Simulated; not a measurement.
# CH5AlBNS: vertical energies of changing the electron count from a Python script

What does it cost to change the electron count of CH5AlBNS? Wanted for CH5AlBNS: vertical energies of changing the electron count.

All numbers are computed with an electronic-structure code through its Python package. Level of theory: r2SCAN0/def2-SVPD.

### Step 1. Starting point

Bond lengths: C1–N2 1.453 Å, N2–Al3 1.925 Å, Al3–B4 2.220 Å, Al3–S5 2.094 Å, B4–S5 1.963 Å, C1–H6 1.185 Å, C1–H7 1.089 Å, C1–H8 1.056 Å, N2–H9 1.079 Å, B4–H10 1.138 Å. Angles (14 of 16 angles, heavy atoms first): C1–N2–Al3 110.9°, N2–Al3–B4 141.4°, N2–Al3–S5 152.7°, B4–Al3–S5 54.1°, Al3–B4–S5 59.7°, Al3–S5–B4 66.2°, C1–N2–H9 111.1°, Al3–N2–H9 106.3°, N2–C1–H6 106.7°, N2–C1–H7 111.5°, N2–C1–H8 110.0°, Al3–B4–H10 131.6°, S5–B4–H10 145.4°, H6–C1–H7 108.7°.

No structure file is read: the coordinates are typed or built in the script.

### Step 2. The script

The input, ip_ch5albns.py:

```python
import dft as az


def total_energy(molecule, charge=0, unpaired=0):
    calc = molecule.calculation().basis(gaussian="def2-SVPD").functional("R2SCAN0")
    if charge:
        calc = calc.charge(charge)
    if unpaired:
        calc = calc.spin("collinear", total=unpaired)
    report = calc.run(threads=1, backend="cpu").report
    if report["published_state_doubts"]:
        print("  doubts:", report["published_state_doubts"])
    return report["free_energy_ev"]


def main() -> None:
    geometry_ang = [
        ("C", [-0.7448, -1.367, 0.5067]),
        ("N", [-0.0161, -0.4021, 1.3122]),
        ("Al", [0.524, 1.1091, 0.2494]),
        ("B", [1.6591, 1.619, -1.5886]),
        ("S", [0.133, 2.7207, -1.0296]),
        ("H", [-1.6976, -0.8057, 0.081]),
        ("H", [-0.145, -1.7209, -0.3309]),
        ("H", [-1.0832, -2.1612, 1.1142]),
        ("H", [-0.6362, -0.0098, 2.1039]),
        ("H", [2.0899, 0.9666, -2.4152]),
    ]
    mol = az.Crystal.molecule()
    for symbol, xyz in geometry_ang:
        mol = mol.atom(symbol, xyz)

    parent = total_energy(mol, 0, 0)
    cation = total_energy(mol, 1, 1)
    print(f"E(N)   = {parent:.5f} eV")
    print(f"E(N-1) = {cation:.5f} eV  (1 unpaired)")
    print(f"vertical ionisation energy {cation - parent:.3f} eV")
    anion = total_energy(mol, -1, 1)
    print(f"E(N+1) = {anion:.5f} eV  (1 unpaired)")
    print(f"vertical electron affinity {parent - anion:.3f} eV" + ("" if anion < parent else " (unbound in this basis)"))
    print(f"fundamental gap IP - EA = {cation + anion - 2 * parent:.3f} eV")


if __name__ == "__main__":
    main()
```

### Step 3. What the engine is handed

The engine receives this input (first run):

```yaml
crystal:
  periodic: [false, false, false]
  atoms:
    - { symbol: C, position_ang: [-0.7448, -1.367, 0.5067] }
    - { symbol: "N", position_ang: [-0.0161, -0.4021, 1.3122] }
    - { symbol: Al, position_ang: [0.524, 1.1091, 0.2494] }
    - { symbol: B, position_ang: [1.6591, 1.619, -1.5886] }
    - { symbol: S, position_ang: [0.133, 2.7207, -1.0296] }
    - { symbol: H, position_ang: [-1.6976, -0.8057, 0.081] }
    - { symbol: H, position_ang: [-0.145, -1.7209, -0.3309] }
    - { symbol: H, position_ang: [-1.0832, -2.1612, 1.1142] }
    - { symbol: H, position_ang: [-0.6362, -0.0098, 2.1039] }
    - { symbol: H, position_ang: [2.0899, 0.9666, -2.4152] }
basis:
  gaussian:
    orbitals: def2-SVPD
hamiltonian:
  xc: r2scan0
```

### Step 4. Running it

Run with:

```bash
> python ip_ch5albns.py
```

The program printed:

```text
E(N)   = -20704.12918 eV
E(N-1) = -20696.91356 eV  (1 unpaired)
vertical ionisation energy 7.216 eV
E(N+1) = -20704.91780 eV  (1 unpaired)
vertical electron affinity 0.789 eV
fundamental gap IP - EA = 6.427 eV
```

Run time: 2.4 min. Hardware: 1 thread of Arm Neoverse V1, shared host; peak memory 0.8 GiB.

### Step 5. What changed from run to run

The engine's inputs for the other runs:

Run 2, against run 1:

```diff
@@ -18,0 +19,4 @@
+magnetization:
+  spin_polarized: true
+  initial_magnetization: 1.0
+total_charge: 1.0
```

Run 3, against run 1:

```diff
@@ -18,0 +19,4 @@
+magnetization:
+  spin_polarized: true
+  initial_magnetization: 1.0
+total_charge: -1.0
```

Lines on the test bed's own set-up are left out of the output.

### Step 6. The runs side by side

From the records of these 3 runs:

```
run               system  unpaired or total moment  energy (eV)  <S²>  SCF cycles  CPU time (s)
  1             CH5AlBNS                   not set  -20704.1292  0.00          19            12
  2  CH5AlBNS, charge +1                         1  -20696.9136  0.76          25            32
  3  CH5AlBNS, charge -1                         1  -20704.9178  0.91          50           100
```

Totals carry meaning only in balanced differences at one level of theory.

### Step 7. What came out

| quantity | value |
| --- | --- |
| vertical ionisation energy | 7.216 eV |
| vertical electron affinity | 0.789 eV |
| runs compared | 3 |

In words: The ionisation energy is a difference of two total energies at the neutral geometry. The anion lies below the neutral molecule at this geometry. At this unrelaxed geometry removing an electron costs 7.22 eV and adding one releases 0.79 eV. The geometry is a force-field or estimated start, not a minimum of this method, and the basis set is short of its limit. All parts are taken at fixed geometry, without zero-point energy. At an unrelaxed start these energies can be a whole eV from those at the minimum, and a small affinity can change sign.
